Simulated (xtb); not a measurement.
**GFN2-xTB run of ZnSiH3BrO (SMILES [SiH3][O][Zn][Br])**

Wanted: a structure relaxation of ZnSiH3BrO. 

The calculation is run with xtb 6.7.1.

7 further runs of the same task are left out: 7 set aside as unsound or not needed.

### 1 The system as given

ZnSiH3BrO: 7 atoms, total charge 0, spin state singlet. SMILES: `[SiH3][O][Zn][Br]`. Geometry: a GFN2-xTB relaxation, a rough one for these elements and not checked as a minimum. The run starts from this shape.

Bond lengths: Si1–O2 1.616 Å, O2–Zn3 1.708 Å, Zn3–Br4 2.199 Å, Si1–H5 1.467 Å, Si1–H6 1.467 Å, Si1–H7 1.462 Å. Angles: Si1–O2–Zn3 157.4°, O2–Zn3–Br4 149.5°, O2–Si1–H5 108.2°, O2–Si1–H6 108.3°, O2–Si1–H7 102.9°, H5–Si1–H6 110.5°, H5–Si1–H7 113.2°, H6–Si1–H7 113.2°.

### 2 A geometry optimisation at GFN2-xTB

Contents of mol.xyz:

```xyz
7

Si    -0.42290     1.10329     0.50290
O     -0.00251    -0.36782    -0.01845
Zn     0.86823    -1.53446    -0.91094
Br     1.17013    -3.63179    -1.49867
H     -0.86479     1.88955    -0.65411
H      0.75025     1.72370     1.12820
H     -1.49841     0.81754     1.45107
```

The run is started by

```
$ xtb mol.xyz -o vtight --gfn2 -u 0 > xtb.out
```

Log:

```text
* xtb version 6.7.1
[...]
          :  # basis functions                  31          :
[...]
          :  # electrons                        22          :
[...]
          :  Hamiltonian                  GFN2-xTB          :
[...]
          :  net charge                          0          :
          :  unpaired electrons                  0          :
[...]
   *** convergence criteria satisfied after 15 iterations ***
[...]
   *** GEOMETRY OPTIMIZATION CONVERGED AFTER 14 ITERATIONS ***
[...]
   *** convergence criteria satisfied after 3 iterations ***
[...]
         ::                     SUMMARY                     ::
         :::::::::::::::::::::::::::::::::::::::::::::::::::::
         :: total energy             -12.066439419361 Eh    ::
         :: gradient norm              0.000033399541 Eh/a0 ::
         :: HOMO-LUMO gap              3.263020801547 eV    ::
         ::.................................................::
         :: SCC energy               -12.117796680066 Eh    ::
         :: -> isotropic ES            0.101917275373 Eh    ::
         :: -> anisotropic ES         -0.000541109314 Eh    ::
         :: -> anisotropic XC         -0.019230038378 Eh    ::
         :: -> dispersion             -0.004388882770 Eh    ::
         :: repulsion energy           0.051357260705 Eh    ::
         :: add. restraining           0.000000000000 Eh    ::
         :: total charge               0.000000000000 e     ::
         :::::::::::::::::::::::::::::::::::::::::::::::::::::
[...]
        11        2.0000           -0.4198456             -11.4246 (HOMO)
        12                         -0.2999318              -8.1616 (LUMO)
[...]
     #   Z          covCN         q      C6AA      α(0)
     1  14 Si       3.579     0.512    98.135    19.047
     2   8 O        1.508    -0.488    22.754     6.433
     3  30 Zn       1.591     0.327   121.202    21.506
     4  35 Br       0.798    -0.091   187.160    22.057
     5   1 H        0.917    -0.092     5.302     3.601
     6   1 H        0.917    -0.092     5.302     3.601
     7   1 H        0.919    -0.076     4.782     3.420
[...]
     #   Z sym  total        # sym  WBO       # sym  WBO       # sym  WBO
 ---------------------------------------------------------------------------
     1  14 Si   3.808 --     2 O    1.105     6 H    0.889     5 H    0.889
                             7 H    0.881
     2   8 O    2.275 --     1 Si   1.105     3 Zn   0.888     4 Br   0.191
     3  30 Zn   2.024 --     4 Br   1.087     2 O    0.888
     4  35 Br   1.278 --     3 Zn   1.087     2 O    0.191
     5   1 H    0.991 --     1 Si   0.889
     6   1 H    0.991 --     1 Si   0.889
     7   1 H    0.986 --     1 Si   0.881
 ---------------------------------------------------------------------------
[...]
molecular dipole:
                 x           y           z       tot (Debye)
 q only:        0.151       0.340      -0.096
   full:        0.136       1.547       0.069       3.951
molecular quadrupole (traceless):
[...]
          | TOTAL ENERGY              -12.066439419361 Eh   |
          | GRADIENT NORM               0.000033399541 Eh/α |
          | HOMO-LUMO GAP               3.263020801547 eV   |
           -------------------------------------------------
[...]
```

Standard error:

```text
normal termination of xtb
```

It also wrote xtbopt.xyz:

```text
7
 energy: -12.066439419361 gnorm: 0.000033399541 xtb: 6.7.1
Si          -0.41767497840395        1.09916909463929        0.51743862192055
O           -0.01000511290602       -0.36412957577777       -0.03462766513774
Zn           0.84008326326306       -1.52380441883962       -0.95468275600483
Br           1.17319732095199       -3.62232069060868       -1.52083336004501
H           -0.85776345403526        1.91273967608423       -0.62085077497318
H            0.76330983204089        1.69669127952843        1.14950362997296
H           -1.49114687091067        0.80166463497413        1.46405230426729
```

Run time: 0.22 s. Hardware: 1 thread of Intel Xeon at 2.50GHz (Skylake/Cascade Lake), shared host.

Steps, from the record of the run:

```
step  energy from the first frame kept (eV)
   0                                 0.0000
   1                                 0.0000
   2                                -0.0001
   3                                -0.0001
   4                                -0.0001
   5                                -0.0001
   6                                -0.0001
   7                                -0.0001
   8                                -0.0001
   9                                -0.0001
  10                                -0.0001
  11                                -0.0002
  12                                -0.0002
  13                                -0.0002
```

After the run. Bond lengths: Si1–O2 1.616 Å, O2–Zn3 1.707 Å, Zn3–Br4 2.199 Å, Si1–H5 1.467 Å, Si1–H6 1.467 Å, Si1–H7 1.462 Å. Angles: Si1–O2–Zn3 157.6°, O2–Zn3–Br4 149.6°, O2–Si1–H5 108.2°, O2–Si1–H6 108.2°, O2–Si1–H7 102.8°, H5–Si1–H6 110.5°, H5–Si1–H7 113.3°, H6–Si1–H7 113.3°.

### 3 Results

Level: GFN2-xTB.

```
                      quantity          value
       total energy at the end   -12.06644 Eh
                 dipole moment         3.95 D
                   HOMO energy      -11.42 eV
                   LUMO energy       -8.16 eV
                 HOMO–LUMO gap        3.26 eV
             dispersion energy  -11.52 kJ/mol
mean polarisability (D4 model)     79.7 bohr³
```

**Reading.** At the final geometry: Bond lengths: Si1–O2 1.616 Å, O2–Zn3 1.707 Å, Zn3–Br4 2.199 Å, Si1–H5 1.467 Å, Si1–H6 1.467 Å, Si1–H7 1.462 Å. Angles: Si1–O2–Zn3 157.6°, O2–Zn3–Br4 149.6°, O2–Si1–H5 108.2°, O2–Si1–H6 108.2°, O2–Si1–H7 102.8°, H5–Si1–H6 110.5°, H5–Si1–H7 113.3°, H6–Si1–H7 113.3°. The optimisation took 14 steps and changed the energy by -0.000 eV.
